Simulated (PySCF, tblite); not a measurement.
# C3H10Si: bond homolysis, EPR parameters, part 3 of 4

tblite 0.8.0 and PySCF 2.14.0. Atoms count from 0. The steps go on from the part before.

## 22. Geometry optimisation with GFN2-xTB

This step treats C₃H₉Si radical, labelled `C[C](C)[SiH3]` (the label fixes atoms and charge, not where charge and spin sit).

The job: settings as JSON, then the geometry in Å.

```
{"job": {"kind": "relax", "xc": "GFN2-xTB", "basis": "xTB"}, "charge": 0, "multiplicity": 2}
C     -0.521500     1.306200    -0.714700
C     -0.225400     0.153800     0.199500
C     -1.057800    -1.088400    -0.077800
Si     1.628600    -0.268300     0.152500
H     -1.609400     1.576500    -0.641200
H     -0.333700     1.054800    -1.769200
H      0.044400     2.220000    -0.473600
H     -2.137300    -0.828100    -0.006300
H     -0.883800    -1.461600    -1.103400
H     -0.887300    -1.913000     0.621200
H      1.938500    -1.383900     1.135000
H      2.453400     0.906400     0.519600
H      2.003000    -0.739600    -1.183900
```

The program printed:

```text
step      E/eV     max force
  0    -344.28853    2.091
  1    -344.41068    1.452
  2    -344.48545    0.695
  3    -344.50853    0.370
  4    -344.52558    0.307
  5    -344.53849    0.358
  6    -344.55702    0.487
  7    -344.58050    0.593
  8    -344.60588    0.463
  9    -344.62520    0.333
 10    -344.64350    0.316
 11    -344.65999    0.481
 12    -344.67791    0.540
 13    -344.69546    0.394
 14    -344.70513    0.169
 15    -344.70856    0.210
 16    -344.71138    0.200
 17    -344.71331    0.125
 18    -344.71441    0.074
 19    -344.71541    0.084
 20    -344.71643    0.109
 21    -344.71731    0.087
 22    -344.71782    0.041
 23    -344.71808    0.040
 24    -344.71830    0.063
 25    -344.71853    0.062
 26    -344.71873    0.036
 27    -344.71888    0.031
 28    -344.71906    0.043
 29    -344.71927    0.058
 30    -344.71950    0.046
 31    -344.71969    0.035
 32    -344.71982    0.029
 33    -344.71996    0.037
 34    -344.72014    0.041
 35    -344.72042    0.053
 36    -344.72086    0.061
 37    -344.72154    0.064
 38    -344.72241    0.093
 39    -344.72331    0.085
 40    -344.72432    0.078
 41    -344.72524    0.086
 42    -344.72628    0.133
 43    -344.72751    0.168
 44    -344.72888    0.148
 45    -344.73005    0.112
 46    -344.73125    0.085
 47    -344.73216    0.103
 48    -344.73393    0.125
 49    -344.73486    0.076
 50    -344.73349    0.153
 51    -344.73551    0.030
 52    -344.73562    0.021
 53    -344.73574    0.030
 54    -344.73581    0.025
 55    -344.73600    0.020
 56    -344.73604    0.020
 57    -344.73608    0.018
 58    -344.73611    0.016
 59    -344.73614    0.011
 60    -344.73615    0.012
 61    -344.73617    0.009
```

Along the way: (not every step is listed)

```tsv
step	energy from step 0 (eV)	largest force (eV/Å)
0	0.0000	2.0911
1	-0.1222	1.4520
2	-0.1969	0.6950
3	-0.2200	0.3696
4	-0.2371	0.3068
5	-0.2500	0.3580
6	-0.2685	0.4875
7	-0.2920	0.5928
8	-0.3174	0.4628
12	-0.3894	0.5396
16	-0.4229	0.2000
20	-0.4279	0.1088
24	-0.4298	0.0629
28	-0.4305	0.0435
32	-0.4313	0.0289
36	-0.4323	0.0615
40	-0.4358	0.0780
44	-0.4404	0.1482
48	-0.4454	0.1247
52	-0.4471	0.0215
56	-0.4475	0.0197
57	-0.4476	0.0185
58	-0.4476	0.0157
59	-0.4476	0.0112
60	-0.4476	0.0118
61	-0.4476	0.0094
```

Distances of close pairs at the start and the end, largest changes first:

```tsv
bond	before (Å)	after (Å)	change (Å)
Si3–H10	1.519	1.466	-0.052
C1–Si3	1.902	1.851	-0.051
C1–C2	1.521	1.487	-0.034
C0–H4	1.123	1.094	-0.030
C2–H7	1.113	1.093	-0.019
Si3–H11	1.482	1.466	-0.015
C0–H6	1.102	1.087	-0.015
C0–C1	1.500	1.487	-0.014
```

The final coordinates are the input of the step that follows.

## 23. Infrared spectrum with GFN2-xTB

The job: settings as JSON, then the geometry in Å.

```
{"job": {"kind": "ir", "xc": "GFN2-xTB", "basis": "xTB"}, "charge": 0, "multiplicity": 2}
C     -0.549380     1.282154    -0.805767
C     -0.073490    -0.007205    -0.239119
C     -1.082510    -1.096969    -0.175590
Si     1.698530    -0.282844     0.220816
H     -1.443469     1.633377    -0.283106
H     -0.831481     1.164276    -1.857250
H      0.216675     2.050752    -0.744662
H     -1.984927    -0.765702     0.345301
H     -1.397841    -1.393296    -1.181333
H     -0.691322    -1.976850     0.328606
H      1.763172    -1.290217     1.284407
H      2.275184     0.987375     0.672995
H      2.512564    -0.770094    -0.907609
```

The program printed:

```text
mode    cm-1     km/mol
  1      38.9      0.52
  2      69.6      0.22
  3      93.1      2.97
  4     259.3      0.09
  5     264.2      2.12
  6     346.0      0.76
  7     520.6     75.78
  8     557.0     82.03
  9     643.9      7.15
 10     769.6    185.59
 11     811.6    158.18
 12     815.1    440.83
 13     940.3      0.16
 14     980.1      1.40
 15     995.1      3.55
 16    1001.6     13.26
 17    1236.9      7.12
 18    1271.5      1.10
 19    1390.3      5.16
 20    1402.6      5.54
 21    1467.2      0.10
 22    1474.5      0.27
 23    1477.9      4.21
 24    1491.5      7.06
 25    2148.9    363.23
 26    2225.3    431.06
 27    2226.7    193.94
 28    2914.5      5.83
 29    2917.1     53.57
 30    2950.4      6.31
 31    2957.1     70.62
 32    3038.9     41.16
 33    3040.2     16.86
ZPE 267.590  H(298)-E 289.847  G(298)-E 185.688 kJ/mol  S 349.35 J/(mol K)
```

Which atoms move in the most intense modes:

```tsv
cm⁻¹	km/mol	atoms
521	75.8	H12 54 %, H10 15 %, H11 15 %
557	82.0	H11 38 %, H10 38 %, Si3 12 %
770	185.6	H11 47 %, H10 46 %
812	158.2	H12 55 %, H11 24 %, H10 18 %
815	440.8	H12 33 %, H10 32 %, H11 25 %
2149	363.2	H12 93 %
2225	431.1	H11 72 %, H10 24 %
2227	193.9	H10 72 %, H11 23 %
```

## 24. Relaxing the molecule at PBE0-D3(BJ)/def2-SVP

This step treats C₃H₉Si radical, labelled `C[C](C)[SiH3]` (the label fixes atoms and charge, not where charge and spin sit).

The job, as its differences from that of step 23:

```diff
@@ -1,2 +1,2 @@
-{"job": {"kind": "ir", "xc": "GFN2-xTB", "basis": "xTB"}, "charge": 0, "multiplicity": 2}
+{"job": {"xc": "PBE0", "basis": "def2-SVP", "d3": "d3bj", "grid": 1, "kind": "geom"}, "charge": 0, "multiplicity": 2}
 C     -0.549380     1.282154    -0.805767
```

The program printed:

```text
step   0  E = -408.72708057  max force = 0.011069
step   1  E = -408.72907479  max force = 0.002007
step   2  E = -408.72909526  max force = 0.000134
step   3  E = -408.72909470  max force = 0.000046
optimisation converged
```

Run time: 35 s. Hardware: 1 thread of Arm Neoverse N1, shared host.

Step by step:

```tsv
step	energy from step 0 (eV)	largest force component (eV/Å)
0	0.0000	0.5692
1	-0.0543	0.1032
2	-0.0548	0.0069
3	-0.0548	0.0024
```

Close pairs (by a distance rule), those that changed most:

```tsv
bond	before (Å)	after (Å)	change (Å)
Si3–H10	1.466	1.497	+0.031
Si3–H11	1.466	1.497	+0.031
Si3–H12	1.474	1.504	+0.029
C0–H6	1.087	1.100	+0.013
C2–H9	1.087	1.100	+0.013
C2–H8	1.095	1.108	+0.013
C2–H7	1.093	1.106	+0.013
C0–H5	1.095	1.108	+0.013
```

The end geometry stands in the next job.

```tsv
at the end point	value
point group (found at 0.08 Å tolerance)	Cs
rotational constants (GHz, main isotopes)	7.835, 3.984, 2.820
dipole moment (D)	1.20
⟨S²⟩	0.755
```

## 25. Single point (C₃H₉Si radical, C[C](C)[SiH3]): M06-2X/def2-TZVP

Geometry: PBE0-D3(BJ)/def2-SVP.

The job: settings as JSON, then the geometry in Å.

```
{"job": {"kind": "sp", "xc": "M06-2X", "basis": "def2-TZVP", "grid": 3}, "charge": 0, "multiplicity": 2}
C     -0.544797     1.288943    -0.822101
C     -0.082411    -0.005490    -0.239392
C     -1.084301    -1.110529    -0.177674
Si     1.690849    -0.275222     0.240654
H     -1.451042     1.657780    -0.305554
H     -0.831075     1.168639    -1.885616
H      0.215050     2.083043    -0.773778
H     -2.002374    -0.787457     0.348493
H     -1.408480    -1.412823    -1.193096
H     -0.706784    -2.011239     0.328771
H      1.782856    -1.300109     1.328216
H      2.302236     1.008914     0.708556
H      2.530875    -0.771248    -0.903503
```

The program printed:

```text
coarse grid: 44200 points
cycle   1  E = -409.1047449643  dE =  1.249e-01  |g| = 1.806e-01  |ddm| = 1.700e+00
cycle   2  E = -409.1193031467  dE = -1.456e-02  |g| = 1.195e-01  |ddm| = 2.355e-01
cycle   3  E = -409.1266405795  dE = -7.337e-03  |g| = 3.479e-02  |ddm| = 1.149e-01
cycle   4  E = -409.1275201522  dE = -8.796e-04  |g| = 1.055e-02  |ddm| = 3.795e-02
cycle   5  E = -409.1276060718  dE = -8.592e-05  |g| = 4.478e-03  |ddm| = 1.448e-02
cycle   6  E = -409.1276255132  dE = -1.944e-05  |g| = 1.494e-03  |ddm| = 5.991e-03
cycle   7  E = -409.1276276202  dE = -2.107e-06  |g| = 3.143e-04  |ddm| = 2.610e-03
final grid: 149808 points
cycle   8  E = -409.1279668559  dE = -9.664e-06  |g| = 1.209e-03  |ddm| = 9.554e-03
cycle   9  E = -409.1279672463  dE = -3.904e-07  |g| = 7.509e-04  |ddm| = 1.462e-03
cycle  10  E = -409.1279674686  dE = -2.223e-07  |g| = 1.386e-04  |ddm| = 4.699e-04
cycle  11  E = -409.1279674824  dE = -1.372e-08  |g| = 5.028e-05  |ddm| = 1.540e-04
cycle  12  E = -409.1279674851  dE = -2.709e-09  |g| = 1.283e-05  |ddm| = 8.044e-05
converged SCF energy = -409.1279674851
```

It took 56 s on 1 thread of Arm Neoverse N1, shared host; peak memory 0.85 GiB.

## 26. Bond homolysis: M06-2X/def2-TZVP

This step combines the energies above: geometries from PBE0-D3(BJ)/def2-SVP, zero-point and thermal terms from GFN2-xTB.

The job: settings as JSON, then the geometry in Å.

```
{"job": {"kind": "bd", "cap": 8, "geom": {"xc": "PBE0", "basis": "def2-SVP", "d3": "d3bj", "grid": 1}, "level": {"xc": "M06-2X", "basis": "def2-TZVP", "grid": 3}}, "charge": 0, "multiplicity": 1}
C     -0.537733     1.312353    -0.709450
C     -0.214640     0.145102     0.222517
C     -1.075277    -1.080760    -0.080959
Si     1.631116    -0.282914     0.173125
H     -1.606158     1.580348    -0.652582
H     -0.322689     1.056498    -1.760428
H      0.043994     2.214170    -0.462587
H     -0.414571     0.462981     1.263036
H     -2.148781    -0.837104    -0.011334
H     -0.892810    -1.454800    -1.102213
H     -0.877978    -1.910340     0.615867
H      1.945440    -1.379903     1.141900
H      2.461804     0.913069     0.519753
H      2.014195    -0.741935    -1.200464
```

Output (the driver's rows laid out field by field):

```text
homolysis bond by bond, M06-2X/def2-TZVP // PBE0-D3(BJ)/def2-SVP

row 1
  atoms                   3 11
  elements                Si H
  length                  1.4969
  fragments               formula C3H9Si, charge 0, multiplicity 2, smiles CC(C)[SiH2], kept yes, pieces 1, point_group C1, largest_spin Si 0.978; formula H, charge 0, multiplicity 2, smiles [H], kept yes, pieces 1
  electronic              393.21
  zero_kelvin             370.16
  enthalpy                375.97
  free_energy             340.72

row 2
  atoms                   0 4
  elements                C H
  length                  1.103
  fragments               formula C3H9Si, charge 0, multiplicity 2, smiles [CH2][C@@H](C)[SiH3], kept yes, pieces 1, point_group C1, largest_spin C 0.981; formula H, charge 0, multiplicity 2, smiles [H], kept yes, pieces 1
  electronic              440.06
  zero_kelvin             400.9
  enthalpy                407.78
  free_energy             371.03

row 3
  atoms                   1 3
  elements                C Si
  length                  1.8954
  fragments               formula C3H7, charge 0, multiplicity 2, smiles C[CH]C, kept yes, pieces 1, point_group Cs, largest_spin C 0.97; formula H3Si, charge 0, multiplicity 2, smiles [SiH3], kept yes, pieces 1, point_group C3v, largest_spin Si 1.013
  electronic              348.11
  zero_kelvin             324.72
  enthalpy                331.65
  free_energy             275.98

row 4
  atoms                   0 1
  elements                C C
  length                  1.5282
  fragments               formula CH3, charge 0, multiplicity 2, smiles [CH3], kept yes, pieces 1, point_group D3h, largest_spin C 1.11; formula C2H7Si, charge 0, multiplicity 2, smiles C[CH][SiH3], kept yes, pieces 1, point_group C1, largest_spin C 0.963
  electronic              379.06
  zero_kelvin             344.1
  enthalpy                352.46
  free_energy             298.27

row 5
  atoms                   1 7
  elements                C H
  length                  1.1062
  fragments               formula C3H9Si, charge 0, multiplicity 2, smiles C[C](C)[SiH3], kept yes, pieces 1, point_group Cs, largest_spin C 0.9; formula H, charge 0, multiplicity 2, smiles [H], kept yes, pieces 1
  electronic              415.2
  zero_kelvin             377.08
  enthalpy                385.12
  free_energy             344.43
```

Run time: 7.8 min. Hardware: 1 thread of Arm Neoverse N1, shared host; peak memory 0.85 GiB.

Some single points behind these values are not shown above.

Dissociation energies (kJ/mol, gas phase, 298 K for the thermal columns):

```tsv
bond	fragments	electronic	enthalpy	free energy
Si3–H11	CC(C)[SiH2] + [H]	393.2	376.0	340.7
C0–H4	[CH2][C@@H](C)[SiH3] + [H]	440.1	407.8	371.0
C1–Si3	C[CH]C + [SiH3]	348.1	331.6	276.0
C0–C1	[CH3] + C[CH][SiH3]	379.1	352.5	298.3
C1–H7	C[C](C)[SiH3] + [H]	415.2	385.1	344.4
```

## 27. EPR parameters (C3H7 radical): UKS B3LYP, pcH-1 on C H

The job: settings as JSON, then the geometry in Å.

```
{"job": {"kind": "epr", "basis": "pcH-1"}, "charge": 0, "multiplicity": 2}
C     -0.563111     1.349846    -0.709429
C     -0.494214     0.212803     0.242443
C     -1.111161    -1.098289    -0.080339
H     -1.580365     1.793139    -0.755805
H     -0.324260     1.033228    -1.740141
H      0.124308     2.164153    -0.435042
H     -0.204299     0.414316     1.278884
H     -2.219702    -1.062190    -0.022867
H     -0.872248    -1.418166    -1.110032
H     -0.784620    -1.892388     0.607910
```

Method: UKS B3LYP, pcH-1 on C H, non-relativistic, mean-field spin-orbit, GIAO.

The program printed:

```text
UKS, coarse grid
  cycle   1  E = -118.45627636  |g| = 2.55e-01
  cycle   2  E = -118.44528998  |g| = 3.00e-01
  cycle   3  E = -118.49318107  |g| = 1.49e-02
  cycle   4  E = -118.49331116  |g| = 9.18e-03
  cycle   5  E = -118.49335266  |g| = 3.07e-03
  cycle   6  E = -118.49335873  |g| = 9.57e-04
UKS, final grid
  cycle   1  E = -118.49337420  |g| = 7.84e-04
  cycle   2  E = -118.49337420  |g| = 8.44e-04
  cycle   3  E = -118.49337454  |g| = 8.75e-05
  cycle   4  E = -118.49337455  |g| = 3.92e-05
  cycle   5  E = -118.49337455  |g| = 8.80e-06
E = -118.49337455 Eh   <S^2> = 0.7540 (exact 0.7500)
g shifts (ppm)      1          2          3
  rmc          -135       -135       -135
  gc             -0         25         28
  oz_so          -8        577        749
  total        -143        467        642
hyperfine (MHz)  atom isotope    a_iso     a_fc   dipolar eigenvalues
    0   13C     -33.57     -33.57     -1.93     -0.77      2.70
    1   13C     109.82     109.82    -81.27    -80.36    161.63
    2   13C     -33.57     -33.57     -1.93     -0.77      2.70
    3    1H     148.35     148.35     -4.82     -3.19      8.01
    4    1H      55.39      55.39     -4.64     -4.32      8.96
    5    1H      20.21      20.21     -4.97     -4.01      8.98
    6    1H     -61.08     -61.08    -37.30     -1.24     38.54
    7    1H     148.31     148.31     -4.82     -3.19      8.01
    8    1H      55.50      55.50     -4.64     -4.32      8.96
    9    1H      20.13      20.13     -4.97     -4.01      8.98
```

Wall time 15 s (1 thread of Arm Neoverse N1, shared host).

Principal g values 2.00218, 2.00279, 2.00296; g(iso) = 2.00264, against 2.00232 for a free electron.

Hyperfine couplings; where a row names several nuclei, a(iso) is their mean (it holds for fast rotation or exchange) and the dipolar term the largest among them:

```tsv
nuclei	isotope	a(iso) (MHz)	a(iso) (G, at g = 2.0023)	largest dipolar term (MHz)
C1	13C	109.8	39.2	161.6
H3, H4, H5, H7, H8, H9	1H	74.6	26.6	9.0
H6	1H	-61.1	-21.8	38.5
C0, C2	13C	-33.6	-12.0	2.7
```

Mulliken spin populations:

```tsv
atom	value (e)
C0	-0.09
C1	1.02
C2	-0.09
H3	0.07
H4	0.02
H5	0.01
H6	-0.04
H7	0.07
H8	0.02
H9	0.01
```

In first order the couplings over 0.8 MHz of 1H give 14 distinct lines over 181.6 G, if the averaged nuclei exchange fast.

## 28. Spectra of the species

The job: settings as JSON, then the geometry in Å.

```
{"job": {"kind": "bd", "cap": 8, "geom": {"xc": "PBE0", "basis": "def2-SVP", "d3": "d3bj", "grid": 1}, "level": {"xc": "M06-2X", "basis": "def2-TZVP", "grid": 3}, "spectra": true}, "charge": 0, "multiplicity": 1}
C     -0.537733     1.312353    -0.709450
C     -0.214640     0.145102     0.222517
C     -1.075277    -1.080760    -0.080959
Si     1.631116    -0.282914     0.173125
H     -1.606158     1.580348    -0.652582
H     -0.322689     1.056498    -1.760428
H      0.043994     2.214170    -0.462587
H     -0.414571     0.462981     1.263036
H     -2.148781    -0.837104    -0.011334
H     -0.892810    -1.454800    -1.102213
H     -0.877978    -1.910340     0.615867
H      1.945440    -1.379903     1.141900
H      2.461804     0.913069     0.519753
H      2.014195    -0.741935    -1.200464
```

The program printed:

```text
epr C[CH]C +0: UKS B3LYP, pcH-1 on C H, non-relativistic, mean-field spin-orbit, GIAO
```

It took 15 s on 1 thread of Arm Neoverse N1, shared host.

This step only lists the spectra that were run on the species above.

## 29. Single point (C3H10Si): M06/def2-SV(P)

Geometry: PBE0-D3(BJ)/def2-SVP.

The job, as its differences from that of step 28:

```diff
@@ -1,2 +1,2 @@
-{"job": {"kind": "bd", "cap": 8, "geom": {"xc": "PBE0", "basis": "def2-SVP", "d3": "d3bj", "grid": 1}, "level": {"xc": "M06-2X", "basis": "def2-TZVP", "grid": 3}, "spectra": true}, "charge": 0, "multiplicity": 1}
+{"job": {"kind": "sp", "xc": "M06", "basis": "def2-SV(P)", "grid": 1}, "charge": 0, "multiplicity": 1}
 C     -0.537733     1.312353    -0.709450
```

The program printed:

```text
final grid: 46672 points
cycle   1  E = -409.4715739827  dE =  9.169e-03  |g| = 3.666e-01  |ddm| = 3.245e+00
cycle   2  E = -409.4538957312  dE =  1.768e-02  |g| = 4.508e-01  |ddm| = 9.029e-01
cycle   3  E = -409.5097389154  dE = -5.584e-02  |g| = 2.964e-02  |ddm| = 5.055e-01
cycle   4  E = -409.5099073638  dE = -1.684e-04  |g| = 1.758e-02  |ddm| = 4.249e-02
cycle   5  E = -409.5099815794  dE = -7.422e-05  |g| = 2.734e-03  |ddm| = 1.757e-02
cycle   6  E = -409.5099836008  dE = -2.021e-06  |g| = 5.858e-04  |ddm| = 4.059e-03
cycle   7  E = -409.5099837012  dE = -1.004e-07  |g| = 1.241e-04  |ddm| = 1.035e-03
cycle   8  E = -409.5099837062  dE = -4.942e-09  |g| = 3.054e-05  |ddm| = 2.484e-04
converged SCF energy = -409.5099837062
```

Wall time 3.6 s (1 thread of Arm Neoverse N1, shared host).

## 30. Single point (C₃H₉Si radical, CC(C)[SiH2]): M06/def2-SV(P)

Geometry: PBE0-D3(BJ)/def2-SVP.

The job: settings as JSON, then the geometry in Å.

```
{"job": {"kind": "sp", "xc": "M06", "basis": "def2-SV(P)", "grid": 1}, "charge": 0, "multiplicity": 2}
C     -0.538492     1.316155    -0.706231
C     -0.221659     0.142090     0.222992
C     -1.080845    -1.080407    -0.094225
Si     1.635188    -0.272597     0.167073
H     -1.607186     1.586120    -0.642707
H     -0.327988     1.062014    -1.758180
H      0.046238     2.215091    -0.457201
H     -0.425392     0.455743     1.263273
H     -2.153929    -0.830582    -0.043900
H     -0.881705    -1.456196    -1.111645
H     -0.897720    -1.909186     0.606961
H      2.475913     0.916331     0.528466
H      2.032418    -0.769589    -1.192811
```

The program printed:

```text
final grid: 44200 points
cycle   1  E = -408.8171868442  dE =  7.343e-02  |g| = 2.619e-01  |ddm| = 2.304e+00
cycle   2  E = -408.7962771699  dE =  2.091e-02  |g| = 3.311e-01  |ddm| = 6.526e-01
cycle   3  E = -408.8573270916  dE = -6.105e-02  |g| = 2.609e-02  |ddm| = 3.721e-01
cycle   4  E = -408.8576095519  dE = -2.825e-04  |g| = 1.544e-02  |ddm| = 4.274e-02
cycle   5  E = -408.8577299919  dE = -1.204e-04  |g| = 2.527e-03  |ddm| = 1.670e-02
cycle   6  E = -408.8577339626  dE = -3.971e-06  |g| = 5.457e-04  |ddm| = 4.254e-03
cycle   7  E = -408.8577341924  dE = -2.297e-07  |g| = 1.332e-04  |ddm| = 1.206e-03
cycle   8  E = -408.8577342085  dE = -1.616e-08  |g| = 3.505e-05  |ddm| = 3.206e-04
cycle   9  E = -408.8577342099  dE = -1.362e-09  |g| = 1.240e-05  |ddm| = 8.580e-05
converged SCF energy = -408.8577342099
```

It took 6.6 s on 1 thread of Arm Neoverse N1, shared host.

## 31. Single point (H radical): M06/def2-SV(P)

Geometry: atom.

The job: settings as JSON, then the geometry in Å.

```
{"job": {"kind": "sp", "xc": "M06", "basis": "def2-SV(P)", "grid": 1}, "charge": 0, "multiplicity": 2}
H      0.000000     0.000000     0.000000
```

The program printed:

```text
final grid: 2472 points
cycle   1  E = -0.4956832552  dE = -7.013e-02  |g| = 3.882e-02  |ddm| = 4.588e-01
cycle   2  E = -0.4978453490  dE = -2.162e-03  |g| = 2.452e-03  |ddm| = 1.020e-01
cycle   3  E = -0.4978541458  dE = -8.797e-06  |g| = 1.958e-05  |ddm| = 6.926e-03
cycle   4  E = -0.4978541463  dE = -4.368e-10  |g| = 9.219e-06  |ddm| = 2.953e-05
converged SCF energy = -0.4978541463
```

Wall time 0.06 s (1 thread of Arm Neoverse N1, shared host).

## 32. Single point (C₃H₉Si radical, [CH2][C@@H](C)[SiH3]): M06/def2-SV(P)

Geometry: PBE0-D3(BJ)/def2-SVP.

The job: settings as JSON, then the geometry in Å.

```
{"job": {"kind": "sp", "xc": "M06", "basis": "def2-SV(P)", "grid": 1}, "charge": 0, "multiplicity": 2}
C     -0.380034     1.265931    -0.738685
C     -0.192911     0.145911     0.208860
C     -1.049463    -1.081365    -0.104955
Si     1.667839    -0.299951     0.203147
H     -0.580523     1.062738    -1.794544
H     -0.151645     2.294373    -0.449899
H     -0.394669     0.489586     1.240965
H     -2.121626    -0.830655    -0.069140
H     -0.835684    -1.466654    -1.115361
H     -0.869395    -1.900372     0.608264
H      1.963316    -1.394323     1.185441
H      2.486932     0.897501     0.561839
H      2.059912    -0.766557    -1.162522
```

The program printed:

```text
final grid: 44200 points
cycle   1  E = -408.8135443008  dE =  3.537e-02  |g| = 2.259e-01  |ddm| = 2.293e+00
cycle   2  E = -408.8077716770  dE =  5.773e-03  |g| = 2.610e-01  |ddm| = 5.505e-01
cycle   3  E = -408.8461272911  dE = -3.836e-02  |g| = 2.324e-02  |ddm| = 3.162e-01
cycle   4  E = -408.8465426665  dE = -4.154e-04  |g| = 1.475e-02  |ddm| = 4.378e-02
cycle   5  E = -408.8466855836  dE = -1.429e-04  |g| = 4.887e-03  |ddm| = 1.816e-02
cycle   6  E = -408.8467084693  dE = -2.289e-05  |g| = 1.071e-03  |ddm| = 1.050e-02
cycle   7  E = -408.8467099638  dE = -1.494e-06  |g| = 3.545e-04  |ddm| = 2.650e-03
cycle   8  E = -408.8467100620  dE = -9.817e-08  |g| = 1.260e-04  |ddm| = 8.909e-04
cycle   9  E = -408.8467100735  dE = -1.158e-08  |g| = 5.922e-05  |ddm| = 2.590e-04
cycle  10  E = -408.8467100761  dE = -2.550e-09  |g| = 2.179e-05  |ddm| = 1.040e-04
converged SCF energy = -408.8467100761
```

Wall time 7.2 s (1 thread of Arm Neoverse N1, shared host).

[end of part 3 of 4]
